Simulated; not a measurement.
# La3N2: from a guess to a relaxed structure, part 2 of 2

Where does this trial cell of La3N2 go when cell and atoms are let free?

DFT PBE, scalar-relativistic, plane waves, PAW. Earlier steps stand in the parts before.

**4. Final relaxation**

The end of the coarse run is made exact in the group found at a tolerance of 0.06 Å and reduced to its primitive cell.

File input.yaml:

```yaml
crystal:
  lattice:
    - [4.8675973414, 0.0, 0.0]
    - [0.0, 4.8675973414, 0.0]
    - [0.0, 0.0, 4.8675973414]
  atoms:
    - { symbol: La, position: [0.5, 0.0, 0.0] }
    - { symbol: La, position: [0.0, 0.5, 0.0] }
    - { symbol: La, position: [0.0, 0.0, 0.5] }
    - { symbol: "N", position: [0.5, 0.5, 0.5] }
    - { symbol: "N", position: [0.0, 0.0, 0.0] }
basis:
  ecutwfc: 420
kpoints:
  mp_grid: { grid: [8, 8, 8] }
hamiltonian:
  xc: pbe
scf:
  occupations: { method: gaussian, width: 0.1 }
output:
  forces: true
  stress: true
  eigenvalues: true
  write_density: true
  write_potential: true
  elf: true
  volumetric_format: npy
relax:
  adjacent_minimum: "off"
  f_tol: 0.01
  max_steps: 80
  cell: { stress_tol: 0.05 }
```

Command:

```
> dft run input.yaml --threads 1 --pin off --max-ram 2560MiB --backend cpu --events-out ev --progress --plain --runs-dir out
```

Output:

```text
Warning: RAYON_NUM_THREADS=1 ignored (pool sized by the plan → 1); use --threads N
[... 9 set-up lines as earlier in the session ...]
Crystal: 5 atoms, lattice volume = 115.330 Å³
Basis set: ecut = 420 eV, 2301 PW (Γ), exchange–correlation on 72×72×72 points (8 copies of the dense FFT grid, shifted against one another)
Bands: 27, of which v1, the nominal top of the filled ones, is band 22 counted from 1 (21 counted from 0)
[... 2 set-up lines as earlier in the session ...]
k-points: 35 of 512
[... 8 set-up lines as earlier in the session ...]
SCF iter   1: F=—  HF=-19518.577005 eV  |F-HF|=—  |Δ(HF+E_count)|=         —  Δρ=6.62e-3  dr2=1.09e-1  ethr=1.77e-3  ⟨swp⟩=4.5  Hψ=4275  notcnv=0
preconditioner: auto → Kerker (q_TF=auto, 2.315 Å⁻¹)  [metal: Δε(μ)=0.020 eV  Ē_g=11.280 eV  σ=0.100 eV  W_gap=0.11  n_scr=26 (ndim 8)  ℏωp=21.0 eV  f_vac=0.000  D(μ)=5.47/eV (n_scr^D=56)]
SCF iter   2: F=—  HF=-19518.564034 eV  |F-HF|=—  |Δ(HF+E_count)|=   1.30e-2  Δρ=4.50e-3  dr2=2.92e-2  ethr=2.55e-4  ⟨swp⟩=2.8  Hψ=1742  notcnv=0  defer=17
SCF iter   3: F=—  HF=-19518.560303 eV  |F-HF|=—  |Δ(HF+E_count)|=   3.73e-3  Δρ=1.44e-3  dr2=7.49e-3  ethr=6.79e-5  ⟨swp⟩=2.0  Hψ=1219  notcnv=0  defer=17
SCF iter   4: F=—  HF=-19518.559077 eV  |F-HF|=—  |Δ(HF+E_count)|=   1.23e-3  Δρ=7.75e-4  dr2=2.25e-3  ethr=1.74e-5  ⟨swp⟩=2.5  Hψ=1584  notcnv=0  defer=17
SCF iter   5: F=—  HF=-19518.558589 eV  |F-HF|=—  |Δ(HF+E_count)|=   4.88e-4  Δρ=2.87e-4  dr2=2.07e-4  ethr=5.23e-6  ⟨swp⟩=2.2  Hψ=1169  notcnv=0  defer=17
SCF iter   6: F=—  HF=-19518.558548 eV  |F-HF|=—  |Δ(HF+E_count)|=   4.13e-5  Δρ=6.79e-5  dr2=5.27e-6  ethr=4.81e-7  ⟨swp⟩=2.2  Hψ=1300  notcnv=0  defer=17
SCF iter   7: F=—  HF=-19518.558620 eV  |F-HF|=—  |Δ(HF+E_count)|=   7.15e-5  Δρ=1.67e-5  dr2=4.90e-7  ethr=1.23e-8  ⟨swp⟩=2.4  Hψ=1598  notcnv=0  defer=18
SCF iter   8: F=-19518.558620 eV  HF=-19518.558620 eV  |F-HF|=6.77e-10  |Δ(HF+E_count)|=   1.20e-7  Δρ=3.48e-6  dr2=1.46e-8  ethr=2.33e-10  ⟨swp⟩=14.0  Hψ=7559  notcnv=0
SCF 1 converged in 8 iterations: F = -19518.558620 eV  dr2 = 1.46e-8
relax step   1: F+E_penalty+E_count = -19518.55861965 eV  Δ(F+E_penalty+E_count) = +0.000e0 eV  max|allowed force component| = 7.073e-30 eV/Å  Δτ_max = 0.0000 Å  P = +0.321 GPa  Ω = 115.330 Å³  (8 SCF iters, dr2 threshold 1.00e-7 eV, accepted)
Crystal: 5 atoms, lattice volume = 116.485 Å³
[... 2 set-up lines as earlier in the session ...]
iter 1 solved again at ethr=1.96e-5 eV; its pass at ethr=3.10e-3 eV (dr2=8.42e-3 eV) is discarded
SCF iter   1: F=—  HF=-19518.558499 eV  |F-HF|=—  |Δ(HF+E_count)|=         —  Δρ=1.81e-3  dr2=7.66e-3  ethr=1.96e-5  ⟨swp⟩=1.2  Hψ=5379  notcnv=0
preconditioner: auto → Kerker (q_TF=auto, 2.311 Å⁻¹)  [metal: Δε(μ)=0.002 eV  Ē_g=11.269 eV  σ=0.100 eV  W_gap=0.01  n_scr=26 (ndim 8)  ℏωp=20.9 eV  f_vac=0.000  D(μ)=5.44/eV (n_scr^D=56)]
SCF iter   2: F=—  HF=-19518.557517 eV  |F-HF|=—  |Δ(HF+E_count)|=   9.82e-4  Δρ=1.01e-3  dr2=1.29e-3  ethr=1.78e-5  ⟨swp⟩=2.0  Hψ=1240  notcnv=0
SCF iter   3: F=—  HF=-19518.557350 eV  |F-HF|=—  |Δ(HF+E_count)|=   1.67e-4  Δρ=3.05e-4  dr2=3.73e-4  ethr=3.00e-6  ⟨swp⟩=2.0  Hψ=1229  notcnv=0
SCF iter   4: F=—  HF=-19518.557296 eV  |F-HF|=—  |Δ(HF+E_count)|=   5.40e-5  Δρ=1.88e-4  dr2=1.34e-4  ethr=8.67e-7  ⟨swp⟩=1.6  Hψ=991  notcnv=0
SCF iter   5: F=—  HF=-19518.557340 eV  |F-HF|=—  |Δ(HF+E_count)|=   4.43e-5  Δρ=5.23e-5  dr2=5.86e-6  ethr=3.11e-7  ⟨swp⟩=2.1  Hψ=1228  notcnv=0
SCF iter   6: F=—  HF=-19518.557339 eV  |F-HF|=—  |Δ(HF+E_count)|=   8.12e-7  Δρ=1.54e-5  dr2=4.17e-7  ethr=1.36e-8  ⟨swp⟩=2.8  Hψ=1748  notcnv=0
SCF iter   7: F=-19518.557339 eV  HF=-19518.557339 eV  |F-HF|=2.21e-9  |Δ(HF+E_count)|=   3.23e-8  Δρ=3.35e-6  dr2=9.03e-9  ethr=5.99e-10  ⟨swp⟩=11.1  Hψ=7336  notcnv=0
SCF 2 converged in 7 iterations: F = -19518.557339 eV  dr2 = 9.03e-9
relax step   2: F+E_penalty+E_count = -19518.55733908 eV  Δ(F+E_penalty+E_count) = +1.281e-3 eV  max|allowed force component| = 3.806e-30 eV/Å  Δτ_max = 0.0000 Å  P = -0.365 GPa  Ω = 116.485 Å³  energy of the carried Pulay correction = -1.102e-3 eV  (7 SCF iters, dr2 threshold 2.58e-7 eV, rejected (line search))
Crystal: 5 atoms, lattice volume = 115.868 Å³
iter 1 solved again at ethr=5.40e-6 eV; its pass at ethr=3.10e-3 eV (dr2=2.32e-3 eV) is discarded
SCF iter   1: F=—  HF=-19518.558907 eV  |F-HF|=—  |Δ(HF+E_count)|=         —  Δρ=9.58e-4  dr2=2.14e-3  ethr=5.40e-6  ⟨swp⟩=1.2  Hψ=5299  notcnv=0
preconditioner: auto → Kerker (q_TF=auto, 2.313 Å⁻¹)  [metal: Δε(μ)=0.015 eV  Ē_g=11.257 eV  σ=0.100 eV  W_gap=0.08  n_scr=26 (ndim 8)  ℏωp=21.0 eV  f_vac=0.000  D(μ)=5.45/eV (n_scr^D=56)]
SCF iter   2: F=—  HF=-19518.558635 eV  |F-HF|=—  |Δ(HF+E_count)|=   2.72e-4  Δρ=5.39e-4  dr2=3.63e-4  ethr=4.97e-6  ⟨swp⟩=2.0  Hψ=1240  notcnv=0
SCF iter   3: F=—  HF=-19518.558588 eV  |F-HF|=—  |Δ(HF+E_count)|=   4.75e-5  Δρ=1.61e-4  dr2=1.03e-4  ethr=8.44e-7  ⟨swp⟩=2.0  Hψ=1230  notcnv=0
SCF iter   4: F=—  HF=-19518.558571 eV  |F-HF|=—  |Δ(HF+E_count)|=   1.61e-5  Δρ=9.89e-5  dr2=3.69e-5  ethr=2.40e-7  ⟨swp⟩=1.5  Hψ=988  notcnv=0
SCF iter   5: F=—  HF=-19518.558638 eV  |F-HF|=—  |Δ(HF+E_count)|=   6.62e-5  Δρ=2.73e-5  dr2=1.62e-6  ethr=8.59e-8  ⟨swp⟩=2.2  Hψ=1251  notcnv=0
SCF iter   6: F=—  HF=-19518.558638 eV  |F-HF|=—  |Δ(HF+E_count)|=   2.04e-7  Δρ=7.46e-6  dr2=9.97e-8  ethr=3.76e-9  ⟨swp⟩=2.8  Hψ=1773  notcnv=0
SCF iter   7: F=—  HF=-19518.558638 eV  |F-HF|=—  |Δ(HF+E_count)|=   4.75e-9  Δρ=1.68e-6  dr2=2.18e-9  ethr=2.32e-10  ⟨swp⟩=2.0  Hψ=1208  notcnv=0
SCF iter   8: F=—  HF=-19518.558638 eV  |F-HF|=—  |Δ(HF+E_count)|=   1.35e-9  Δρ=3.67e-7  dr2=1.86e-10  ethr=5.08e-12  ⟨swp⟩=2.7  Hψ=1621  notcnv=0
SCF iter   9: F=-19518.558638 eV  HF=-19518.558638 eV  |F-HF|=1.82e-11  |Δ(HF+E_count)|=  5.46e-11  Δρ=4.61e-8  dr2=2.93e-12  ethr=1.00e-12  ⟨swp⟩=6.2  Hψ=4981  notcnv=0
SCF 3 converged in 9 iterations: F = -19518.558638 eV  dr2 = 2.93e-12
relax step   3: F+E_penalty+E_count = -19518.55863784 eV  Δ(F+E_penalty+E_count) = -1.819e-5 eV  max|allowed force component| = 1.157e-30 eV/Å  Δτ_max = 0.0000 Å  P = -0.002 GPa  Ω = 115.868 Å³  energy of the carried Pulay correction = -5.141e-4 eV  (9 SCF iters, accepted)
[... 1 set-up line as earlier in the session ...]
iter 1 solved again at ethr=4.10e-8 eV; its pass at ethr=3.10e-3 eV (dr2=1.76e-5 eV) is discarded
SCF iter   1: F=—  HF=-19518.559038 eV  |F-HF|=—  |Δ(HF+E_count)|=         —  Δρ=1.31e-5  dr2=4.10e-8  ethr=4.10e-8  ⟨swp⟩=5.6  Hψ=7706  notcnv=0
preconditioner: auto → Kerker (q_TF=auto, 2.313 Å⁻¹)  [metal: Δε(μ)=0.010 eV  Ē_g=11.253 eV  σ=0.100 eV  W_gap=0.06  n_scr=26 (ndim 8)  ℏωp=21.0 eV  f_vac=0.000  D(μ)=5.44/eV (n_scr^D=56)]
SCF iter   2: F=—  HF=-19518.559116 eV  |F-HF|=—  |Δ(HF+E_count)|=   7.77e-5  Δρ=7.22e-6  dr2=2.49e-8  ethr=9.53e-11  ⟨swp⟩=2.2  Hψ=1736  notcnv=0
SCF iter   3: F=—  HF=-19518.559116 eV  |F-HF|=—  |Δ(HF+E_count)|=   2.23e-8  Δρ=3.94e-6  dr2=6.87e-9  ethr=5.80e-11  ⟨swp⟩=2.0  Hψ=1186  notcnv=0
SCF iter   4: F=—  HF=-19518.559116 eV  |F-HF|=—  |Δ(HF+E_count)|=   7.73e-9  Δρ=5.85e-7  dr2=2.02e-10  ethr=1.60e-11  ⟨swp⟩=2.0  Hψ=1244  notcnv=0
SCF iter   5: F=—  HF=-19518.559116 eV  |F-HF|=—  |Δ(HF+E_count)|=  1.53e-10  Δρ=2.07e-7  dr2=5.03e-11  ethr=1.00e-12  ⟨swp⟩=7.1  Hψ=4726  notcnv=0
SCF iter   6: F=-19518.559116 eV  HF=-19518.559116 eV  |F-HF|=1.09e-11  |Δ(HF+E_count)|=  1.09e-11  Δρ=5.59e-8  dr2=2.71e-12  ethr=1.00e-12  ⟨swp⟩=5.6  Hψ=3751  notcnv=0
SCF 4 converged in 6 iterations: F = -19518.559116 eV  dr2 = 2.71e-12
relax step   4: F+E_penalty+E_count = -19518.55911577 eV  Δ(F+E_penalty+E_count) = -4.779e-4 eV  max|allowed force component| = 9.746e-31 eV/Å  Δτ_max = 0.0000 Å  P = +0.005 GPa  Ω = 115.868 Å³  stress off target by 4.63e-3 GPa  SCF on the basis re-selected at this cell (its energy is not comparable with the rows above)  (6 SCF iters)
basis re-selected at this cell: Δ(F+E_penalty+E_count) = -4.779e-4 eV, ΔP = +0.007 GPa vs the last step (what re-selecting the basis moved, of the pressure what is left beyond the Pulay correction that the steps carried, after the strain that the cell walked since its last selection, with what the two solves' SCF thresholds leave and, on support functions, any second-order correction that the steps lacked; it is no measure of the basis error at this ecutwfc). This SCF's stress stands 4.63e-3 GPa from its target on what of the cell is left free (relax.cell.stress_tol is 5.00e-2 GPa) and its largest allowed force component is 9.75e-31 eV/Å (relax.f_tol is 1.00e-2 eV/Å): within both
SCF converged after 6 iterations
Free energy (F): -19518.559116 eV
Harris-Foulkes:  -19518.559116 eV  (|F-HF|=1.09e-11)
Internal energy: -19518.531924 eV  (E = F + TS)
E sigma→0 (E₀):  -19518.545520 eV
Entropy (-TS):   -0.027192 eV (-5.438 meV/atom)
Fermi energy:    11.854850 eV
--- Per-component energies (eV) ---
  E_band       = -70.108863
  E_kinetic    = 835.938072
  E_local      = -1433.786548  (includes V_loc(G=0)·N_el)
  E_nonlocal   = 381.763680
  E_hartree    = 485.194487
  E_xc         = -538.163921
  E_vxc        = -595.548770  (∫ρ·V_xc dr)
  E_paw        = -16504.466589  (= ΣΔE_a)
  E_vpaw       = -228.864454  (= ΣTr[D̂ρ^β])
  E_aug_tail   = 0.000171  (compensation charges beyond the density's cutoff)
  E_ewald      = -2745.011275
  E_smearing   = -0.027192  (= −TS)
  E_closure    = 0.000000  (closes the sum)
  Σ components = -19518.559116   (vs F -19518.559116, Δ=0.00e0)
--- Forces (eV/Å), atoms counted from 1 ---
  atom   1  La     0.00000000     0.00000000    -0.00000000
  atom   2  La     0.00000000     0.00000000    -0.00000000
  atom   3  La     0.00000000    -0.00000000    -0.00000000
  atom   4  N      0.00000000     0.00000000     0.00000000
  atom   5  N     -0.00000000     0.00000000     0.00000000
  max |Σ_I F_I| component: 1.70e-30 eV/Å
--- Stress (GPa, compression-positive) ---
        0.004629      -0.000000       0.000000
       -0.000000       0.004629       0.000000
        0.000000       0.000000       0.004629
  P = ⅓ Tr σ = 0.0046 GPa (0.046 kbar)
--- Band table (eV; the first three rows and the last of 35) ---
  k-point 0: bands = ["-21.1743", "-20.6339", "-20.6339", "-5.7696", "-5.7696", "-5.7696", "-4.4918", "-4.4918", "-4.4918", "-3.9107", "-3.9107", "-3.9107", "-2.5553", "-0.4530", "10.1073", "10.1073", "10.1073", "10.4649", "10.4649", "10.4649", "10.5136", "10.5136", "10.5136", "10.6715", "10.6715", "10.8113", "13.3146"]
  k-point 1: bands = ["-21.1568", "-20.6524", "-20.6335", "-5.7780", "-5.7350", "-5.7350", "-4.5087", "-4.5087", "-4.5023", "-4.1610", "-3.9431", "-3.9431", "-2.2013", "-0.4274", "9.6857", "9.9138", "9.9729", "9.9729", "10.3444", "10.3444", "10.5511", "10.8457", "10.8828", "10.8989", "10.8989", "11.4290", "13.2600"]
  k-point 2: bands = ["-21.1080", "-20.7037", "-20.6327", "-5.7920", "-5.6411", "-5.6411", "-4.5649", "-4.5649", "-4.5612", "-4.5277", "-4.0163", "-4.0163", "-1.5324", "-0.3676", "8.8195", "9.3306", "9.8510", "9.8510", "10.1927", "10.1927", "10.6493", "11.3320", "11.3515", "11.5624", "11.5624", "12.2177", "13.1134"]
  k-point 34: bands = ["-20.8066", "-20.8066", "-20.8066", "-7.6974", "-5.4913", "-5.4913", "-5.4913", "-3.8875", "-3.8875", "-3.8875", "-3.8209", "-3.8209", "-0.4340", "1.0644", "6.8954", "6.8954", "6.8954", "10.2856", "10.2856", "10.2856", "11.4064", "12.7502", "12.7502", "12.7502", "13.0304", "13.0304", "13.0304"]
--- Relaxed structure (3 steps of the walk, 2 accepted, 1 SCFs on fresh bases) ---
  F+E_penalty+E_count = -19518.55911577 eV   max|allowed force component| = 9.746e-31 eV/Å   (the final SCF, on the basis selected at the relaxed cell)
  cell:  # Å, volume = 115.8675 Å³
    - [4.875141405260816, -6.4197664812907865e-34, -2.5679065925163143e-34]
    - [-6.4197664812907865e-34, 4.875141405260816, 8.024708101613482e-36]
    - [-1.2839532962581572e-34, 8.024708101613482e-36, 4.875141405260816]
  atoms:
    - { symbol: La, position: [0.5, -8.798741425623508e-48, -2.4001427096627917e-48] }
    - { symbol: La, position: [2.0099190619893311e-47, 0.5, -5.3979824276199506e-48] }
    - { symbol: La, position: [-2.451459792096562e-47, 1.874226138613838e-47, 0.5] }
    - { symbol: N, position: [0.5, 0.5, 0.5] }
    - { symbol: N, position: [-9.648578251108673e-47, -2.9800387372305347e-47, 6.597318462296529e-48] }
```

Wall time 21 s (1 thread of Intel Xeon 6975P-C (Granite Rapids), shared host); peak memory 0.47 GiB.

Relaxation path:

| step | E - E(step 1) (eV/cell) | largest force component (eV/Å) | pressure (GPa) | volume (Å³) |
| --- | --- | --- | --- | --- |
| 1 | 0.0000 | 0.0000 | 0.32 | 115.33 |
| 2 | 0.0013 | 0.0000 | -0.37 | 116.48 |
| 3 | 0.0000 | 0.0000 | 0.00 | 115.87 |
| 4 | -0.0005 | 0.0000 | 0.00 | 115.87 |

Step 1 is the start. Step 4 repeats the geometry before it on a plane-wave basis chosen anew for that cell, so its energy need not be comparable with the rows above. Step 2 was tried and not accepted.

|  | before | after | change |
| --- | --- | --- | --- |
| a (Å) | 4.868 | 4.875 | +0.2 % |
| b (Å) | 4.868 | 4.875 | +0.2 % |
| c (Å) | 4.868 | 4.875 | +0.2 % |
| volume (Å³/atom) | 23.07 | 23.17 | +0.5 % |
| shortest distance (Å) | 2.434 | 2.438 | +0.2 % |
| space group (0.01 Å) | Pm-3m | Pm-3m | same |

Forces and stress were held to the start's 48 operations: a distortion of lower symmetry was not tested.

Density in a lattice plane of the grid's cell (edges 4.88 and 4.88 Å, at 0.000 of the third edge), which holds La and N.

Ten even steps from ' ' (0.05 e/Å³) to '@' (3.59 e/Å³):
```
@@@@**--........--==============--........--**@@
**++==::..    ..::--==========--::..    ..::==++
::::....        ..::----==----::..        ....::
....              ....::::::....              ..
....                                          ..
::::....                                  ....::
------::..                              ..::----
======--::..                          ..::--====
--======--..                          ..--======
----====--..                          ..--====--
--======--..                          ..--======
======--::..                          ..::--====
------::..                              ..::----
::::....                                  ....::
....                                          ..
....              ....::::::....              ..
::::....        ..::----==----::..        ....::
**++==::..    ..::--==========--::..    ..::==++
@@@@**--........--==============--........--**@@
@@@@##==::....::--====------====--::....::==##@@
```
Columns run along the first of these edges and rows up along the second, over one cell in 24 and 20 even steps from the bottom left corner. Atoms in the plane (fractional): La at (0.50, 1.00), La at (1.00, 0.50), N at (1.00, 0.00).

ELF in the same plane.

Ten even steps from ' ' (0.01) to '@' (0.84):
```
--++%%@@##--::++%%%%**::..::**%%%%++::--##@@%%++
%%%%@@@@**--::++%%@@%%##**##%%@@%%++::--**@@@@%%
%%%%%%##++::::--##@@@@@@@@@@@@@@##--::::++##%%%%
======--::....::==##%%@@@@@@%%##==::....::--====
--::::::..........--==++**++==--..........::::::
******++--::..  ......::::::......  ..::--++****
%%@@@@@@##++::..    ..........    ..::++##@@@@@@
**##@@@@@@##==......................==##@@@@@@##
  ::**@@@@%%++::....::::::::::....::++%%@@@@**::
    ==%%@@%%**::....::------::....::**%%@@%%==  
  ::**@@@@%%++::....::::::::::....::++%%@@@@**::
**##@@@@@@##==......................==##@@@@@@##
%%@@@@@@##++::..    ..........    ..::++##@@@@@@
******++--::..  ......::::::......  ..::--++****
--::::::..........--==++**++==--..........::::::
======--::....::==##%%@@@@@@%%##==::....::--====
%%%%%%##++::::--##@@@@@@@@@@@@@@##--::::++##%%%%
%%%%@@@@**--::++%%@@%%##**##%%@@%%++::--**@@@@%%
--++%%@@##--::++%%%%**::..::**%%%%++::--##@@%%++
  ::##@@##==--**%%##==      ==##%%**--==##@@##::
```
Columns run along the first of these edges and rows up along the second, over one cell in 24 and 20 even steps from the bottom left corner. Atoms in the plane (fractional): La at (0.50, 1.00), La at (1.00, 0.50), N at (1.00, 0.00).

Both are smooth fields of the valence electrons: close to the nuclei they are not physical.

Outside the cores ELF peaks at 0.83 in the shell around N, 0.7 Å from N.

**5. Variant: ecutwfc 600 eV, ecutrho_ratio 4**

File input.yaml:

```yaml
crystal:
  lattice:
    - [4.8751414053, 0.0, 0.0]
    - [0.0, 4.8751414053, 0.0]
    - [0.0, 0.0, 4.8751414053]
  atoms:
    - { symbol: La, position: [0.5, 0.0, 0.0] }
    - { symbol: La, position: [0.0, 0.5, 0.0] }
    - { symbol: La, position: [0.0, 0.0, 0.5] }
    - { symbol: "N", position: [0.5, 0.5, 0.5] }
    - { symbol: "N", position: [0.0, 0.0, 0.0] }
basis:
  ecutwfc: "600 eV"
  ecutrho_ratio: 4
kpoints:
  mp_grid: { grid: [8, 8, 8] }
hamiltonian:
  xc: pbe
scf:
  occupations: { method: gaussian, width: 0.1 }
output:
  forces: true
  eigenvalues: true
  stress: true
```

Command:

```
> dft run input.yaml --threads 1 --pin off --max-ram 2560MiB --backend cpu --events-out ev --progress --plain --runs-dir out
```

Output (excerpt; [...] marks lines left out):

```text
Warning: RAYON_NUM_THREADS=1 ignored (pool sized by the plan → 1); use --threads N
[...]
[... 4 set-up lines as earlier in the session ...]
[...]
Crystal: 5 atoms, lattice volume = 115.868 Å³
Basis set: ecut = 600 eV, 3887 PW (Γ), exchange–correlation on 80×80×80 points (8 copies of the dense FFT grid, shifted against one another)
Bands: 27, of which v1, the nominal top of the filled ones, is band 22 counted from 1 (21 counted from 0)
[... 2 set-up lines as earlier in the session ...]
k-points: 35 of 512
[...]
SCF iter   1: F=—  HF=-19518.586347 eV  |F-HF|=—  |Δ(HF+E_count)|=         —  Δρ=6.56e-3  dr2=1.09e-1  ethr=1.77e-3  ⟨swp⟩=4.6  Hψ=4420  notcnv=0
[...]
SCF iter   8: F=-19518.569669 eV  HF=-19518.569669 eV  |F-HF|=7.28e-11  |Δ(HF+E_count)|=   1.25e-7  Δρ=3.12e-6  dr2=1.13e-8  ethr=2.33e-10  ⟨swp⟩=10.4  Hψ=4654  notcnv=0
[...]
SCF converged after 8 iterations
Free energy (F): -19518.569669 eV
[...]
E sigma→0 (E₀):  -19518.556073 eV
Entropy (-TS):   -0.027193 eV (-5.439 meV/atom)
Fermi energy:    11.854853 eV
[...]
--- Forces (eV/Å), atoms counted from 1 ---
  atom   1  La    -0.00000000    -0.00000000     0.00000000
  atom   2  La     0.00000000    -0.00000000     0.00000000
  atom   3  La     0.00000000     0.00000000    -0.00000000
  atom   4  N     -0.00000000     0.00000000     0.00000000
  atom   5  N     -0.00000000     0.00000000     0.00000000
[...]
--- Stress (GPa, compression-positive) ---
        0.000444      -0.000000       0.000000
       -0.000000       0.000444       0.000000
        0.000000       0.000000       0.000444
  P = ⅓ Tr σ = 0.0004 GPa (0.004 kbar)
--- Band table (eV; the first three rows and the last of 35) ---
[... band rows left out ...]
[...]
```

It took 6.6 s on 1 thread of Intel Xeon 6975P-C (Granite Rapids), shared host; peak memory 0.51 GiB.

```tsv
run	ending	energy change	pressure (GPa)	gap (eV)	force (eV/Å)	cycles	time
step 4	converged	0	0.0	0.00	0.00	-	21 s
variant	converged	-2.1 meV/atom	0.0	0.00	0.00	8	6.6 s
```

Changing the cutoff and numerical grids moves the energy by -2.1 meV/atom.

**6. Results**

This closing draws on all 2 parts. Changes of volume or cell count from the first structure of part 1.

```
                                                              quantity                                                                      value
                                symmetry at the end (tolerance 0.05 Å)                                                space group Pm-3m (No. 221)
                                                     conventional cell  a = 4.875 Å, b = 4.875 Å, c = 4.875 Å, α = 90.00°, β = 90.00°, γ = 90.00°
                                                                volume                                                              23.17 Å³/atom
energy over the elements (uncorrected; H, N, O, F and Cl as molecules)                                                              -0.05 eV/atom
                                                       gap on the mesh                                                               none (metal)
```

The space group Pm-3m (No. 221) is kept, and the volume per atom shrinks by 1.9 % from the first guess. The formation energy of this structure is too near zero to say whether it is bound against the elements. No finished test with a distortion of lower symmetry is shown, so the end may be a saddle point. The runs treat La without spin-orbit coupling. Spin polarisation is off in the runs that give these values; a magnetic solution could lie lower.
